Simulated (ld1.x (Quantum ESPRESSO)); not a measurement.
# Pseudopotential generation for Cr: RRKJ, PBE

Do these settings give a usable potential? It is generated, then checked for transferability, scattering, ghosts and hardness.

The numbers are computed with ld1.x (Quantum ESPRESSO) 7.5 (PBE, scalar-relativistic, spin-unpolarised reference atom).

### 1 Settings

The settings as typed:

* element: chromium (Cr, Z = 24)
* type: norm-conserving RRKJ (Kleinman–Bylander form)
* frozen core: [Ar]
* valence charge: 6
* reference configuration: 3d5 4s1 4p0
* partial waves: 4p (bound, empty): rc 2.85 bohr; 3d (bound): rc 1.90 bohr; 4s (bound): rc 2.65 bohr
* local potential: the s channel
* core correction: a·sin(br)/r model core inside 0.96 bohr

The outer shells as boxes (Hund's rule for the drawing; the calculation is spin-unpolarised):

```
[Ar] core
3d [↑ ][↑ ][↑ ][↑ ][↑ ]
4s [↑ ]
4p [  ][  ][  ]
```

The nodes and maxima of the atom's own shells, from an earlier all-electron run, set the scale for the radii.

All-electron outer shells of the reference configuration (PBE, scalar-relativistic, ld1.x):

```csv
shell,level (eV),outermost node (bohr),outermost maximum (bohr)
3s,-73.99,0.36,0.78
3p,-45.44,0.33,0.80
4s,-4.01,1.12,2.74
3d,-2.91,–,0.84
4p,-0.99,1.25,3.94
```

### 2 Generating the potential

Cr.in reads:

```
 &input
   title='Cr', zed=24., rel=1, dft='PBE', iswitch=3,
   config='[Ar] 3d5 4s1 4p0',
   nld=3, rlderiv=3.10, eminld=-2.0, emaxld=5.0, deld=0.02
 /
 &inputp
   pseudotype=2, tm=.false., lloc=0,
   nlcc=.true., rcore=0.96,
   file_pseudopw='Cr.UPF', file_wfcaegen='ae.wfc', file_wfcncgen='nc.wfc', file_beta='beta', file_chi='chi'
 /
3
4P  2  1   0.00   0.00  2.85  2.85  0.0
3D  3  2   5.00   0.00  1.90  1.90  0.0
4S  1  0   1.00   0.00  2.65  2.65  0.0
 &test
   configts(1)='3d5 4s1 4p0'
 /
```

The run is started by

```
$ ld1.x < Cr.in > Cr.out
```

What the program wrote to Cr.out (without the banner and most projector matrices):

```text
     Program LD1 v.7.5
     --------------------------- All-electron run ----------------------------

     Cr
     scalar relativistic calculation

     atomic number is 24.00
     dft =PBE   lsd =0 sic =0 latt =0  beta=0.20 tr2=1.0E-14
     Exchange-correlation= PBE
                           (   1   4   3   4   0   0   0)
     mesh =1183 r(mesh) =  99.18097 a.u. xmin = -7.00 dx = 0.01250
     1 Ry =  13.60569312 eV, c = 137.03599908

     n l     nl                  e(Ry)          e(Ha)          e(eV)
     1 0     1S 1( 2.00)      -432.2430      -216.1215     -5880.9659
     2 0     2S 1( 2.00)       -49.0343       -24.5172      -667.1462
     2 1     2P 1( 6.00)       -41.2106       -20.6053      -560.6988
     3 0     3S 1( 2.00)        -5.4382        -2.7191       -73.9910
     3 1     3P 1( 6.00)        -3.3400        -1.6700       -45.4429
     3 2     3D 1( 5.00)        -0.2141        -0.1070        -2.9129
     4 0     4S 1( 1.00)        -0.2945        -0.1473        -4.0069
     4 1     4P 1( 0.00)        -0.0727        -0.0363        -0.9885

     final scf error:  2.9E-15 reached in  30 iterations

     Etot =   -2101.058399 Ry,   -1050.529200 Ha,  -28586.355814 eV

     Ekin =    2122.324354 Ry,    1061.162177 Ha,   28875.693865 eV
     Encl =   -5013.937674 Ry,   -2506.968837 Ha,  -68218.097330 eV
     Eh   =     887.776586 Ry,     443.888293 Ha,   12078.815786 eV
     Exc  =     -97.221665 Ry,     -48.610832 Ha,   -1322.768135 eV

     normalization and overlap integrals

     s(1S/1S) =  1.000000  <r> =   0.0636  <r2> =    0.0054  r(max) =   0.0417
     s(2S/2S) =  1.000000  <r> =   0.2931  <r2> =    0.1015  r(max) =   0.2428
     s(2P/2P) =  1.000000  <r> =   0.2598  <r2> =    0.0831  r(max) =   0.1988
     s(3S/3S) =  1.000000  <r> =   0.9019  <r2> =    0.9400  r(max) =   0.7764
     s(3P/3P) =  1.000000  <r> =   0.9660  <r2> =    1.1034  r(max) =   0.7961
     s(3D/3D) =  1.000000  <r> =   1.5165  <r2> =    3.3298  r(max) =   0.8369
     s(4S/4S) =  1.000000  <r> =   3.4357  <r2> =   13.7956  r(max) =   2.7441
     s(4P/4P) =  1.000000  <r> =   5.2574  <r2> =   33.3166  r(max) =   3.9430

     ------------------------ End of All-electron run ------------------------

     --------------------- Generating NC pseudopotential ---------------------

      Generating local pot.: lloc=0, matching radius rcloc =   2.6500

      Computing core charge for nlcc:

       r > 0.96 : true rho core
       r < 0.96 : rho core = a sin(br)/r    a=  12.93  b=   2.47

      Integrated core pseudo-charge :   8.55

      Wfc   4P  rcut= 2.849  Estimated cut-off energy=       20.99 Ry
      This function has    0 nodes for 0 < r <    2.849

      Wfc   3D  rcut= 1.910  Estimated cut-off energy=       64.13 Ry
      This function has    0 nodes for 0 < r <    1.910

     ------------------- End of pseudopotential generation -------------------

     [... the all-electron block is printed once more ...]


     Computing logarithmic derivative in   3.09014
     Computing logarithmic derivative in   3.09014
     Computing the partial wave expansion
       no projector for channel:   0
     R is outside the sphere for l=    1 j= 0.00
     R is outside the sphere for l=    2 j= 0.00

     ---------------------- Testing the pseudopotential ----------------------

     Cr
     scalar relativistic calculation

     atomic number is 24.00   valence charge is  6.00
     dft =PBE   lsd =0 sic =0 latt =0  beta=0.20 tr2=1.0E-14
     mesh =1183 r(mesh) =  99.18097 xmin = -7.00 dx = 0.01250

     n l     nl             e AE (Ry)        e PS (Ry)    De AE-PS (Ry)
     3 2     3D   1( 5.00)       -0.21409       -0.21409        0.00000
     1 0     4S   1( 1.00)       -0.29450       -0.29450        0.00000
     2 1     4P   1( 0.00)       -0.07265       -0.07265       -0.00000

     eps = 9.5E-15  iter =  9

     Etot =   -2101.058399 Ry,   -1050.529200 Ha,  -28586.355814 eV
     Etotps =   -32.473001 Ry,     -16.236501 Ha,    -441.817693 eV

     Ekin =      31.712894 Ry,      15.856447 Ha,     431.475899 eV
     Encl =     -26.526759 Ry,     -13.263379 Ha,    -360.914936 eV
     Ehrt =      18.511217 Ry,       9.255608 Ha,     251.857931 eV
     Ecxc =     -20.602066 Ry,     -10.301033 Ha,    -280.305381 eV
     (Ecc =     -13.214771 Ry,      -6.607386 Ha,    -179.796122 eV)
     Epseu=     -35.568288 Ry,     -17.784144 Ha,    -483.931206 eV

     ---------------------- End of pseudopotential test ----------------------
```

It took 1.1 s on 1 thread of Neoverse-V2, shared host. (Generation and the later configuration tests together.)

Partial waves on a coarse radial grid (AE all-electron, PS pseudo):

| r (bohr) | 4s AE | 4s PS | 3d AE | 3d PS |
| --- | --- | --- | --- | --- |
| 0.143 | 0.1143 | 0.0148 | 0.0995 | 0.0112 |
| 0.285 | 0.0870 | 0.0303 | 0.3451 | 0.0809 |
| 0.428 | -0.1015 | 0.0475 | 0.5693 | 0.2366 |
| 0.570 | -0.2231 | 0.0671 | 0.7140 | 0.4549 |
| 0.713 | -0.2429 | 0.0904 | 0.7853 | 0.6815 |
| 0.855 | -0.1880 | 0.1179 | 0.8015 | 0.8498 |
| 0.998 | -0.0930 | 0.1510 | 0.7840 | 0.9228 |
| 1.140 | 0.0155 | 0.1897 | 0.7485 | 0.9004 |
| 1.283 | 0.1238 | 0.2347 | 0.7042 | 0.8162 |
| 1.425 | 0.2223 | 0.2845 | 0.6574 | 0.7159 |
| 1.568 | 0.3088 | 0.3379 | 0.6105 | 0.6301 |
| 1.710 | 0.3812 | 0.3914 | 0.5660 | 0.5691 |
| 1.853 | 0.4406 | 0.4422 | 0.5239 | 0.5240 |
| 1.995 | 0.4874 | 0.4864 | 0.4852 | 0.4852 |
| 2.138 | 0.5235 | 0.5226 | 0.4493 | 0.4493 |
| 2.280 | 0.5496 | 0.5493 | 0.4166 | 0.4166 |
| 2.423 | 0.5675 | 0.5675 | 0.3863 | 0.3863 |
| 2.565 | 0.5781 | 0.5781 | 0.3587 | 0.3587 |
| 2.708 | 0.5825 | 0.5825 | 0.3332 | 0.3332 |
| 2.850 | 0.5817 | 0.5817 | 0.3098 | 0.3098 |
| 2.992 | 0.5765 | 0.5765 | 0.2882 | 0.2882 |
| 3.135 | 0.5676 | 0.5676 | 0.2682 | 0.2682 |
| 3.278 | 0.5557 | 0.5557 | 0.2496 | 0.2496 |
| 3.420 | 0.5415 | 0.5415 | 0.2324 | 0.2324 |
| 3.563 | 0.5253 | 0.5253 | 0.2164 | 0.2164 |
| 3.705 | 0.5078 | 0.5078 | 0.2016 | 0.2016 |

(Part 1 of 2 ends here.)
